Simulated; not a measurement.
# Taking charge from the 3s level of Pu⁸²⁺ in fractions

The task here is to estimate one member of a computed series from the others.

Program: a radial shooting solver on a logarithmic mesh, Libxc functionals. Level of theory: Dirac Kohn-Sham, BLYP, spin-unpolarised, spherical densities, point nucleus. These are calculated values, not measurements, unless marked.

**The system**

* element: plutonium (Z = 94)
* charge: +82
* electrons: 12
* configuration: [Ne] 3s2

The outer shells:

Pu⁸²⁺
```
[Ne] core
3s [↑↓]
```

The first run:

Settings of this run:

```text
Z 94
configuration [Ne] 3s2
relativity Dirac
functional b88,lyp
spin unpolarised
j_filling average
nucleus point
c 137.035999084
```

Among the steps run: Start: [Ne] 3s2.

One of the session's tables, all rows but one given; the rest of the session is left out.

It belongs to the step «Start: [Ne] 3s2». Sizes of the orbitals, from the radial functions (bohr):

```
level      <r>  outermost maximum (interpolated)  90 % within  nodes
1s1/2  0.01319                           0.00779       0.0245      0
2s1/2  0.05395                            0.0466       0.0854      1
2p1/2        ?                                 ?            ?      ?
2p3/2  0.05367                            0.0421       0.0870      0
3s1/2   0.1321                             0.126        0.194      2
```

Estimate the missing values for 2p1/2.

**Answer.** <r>: 0.04352; outermost maximum (interpolated): 0.0330; 90 % within: 0.0737; nodes: 0. In the column «<r>» it lies between 1s1/2 (0.01319) and 2p3/2 (0.05367).

Timing: 9 timed runs behind this needed 0.05 s of wall time each, on one thread (processor not recorded).
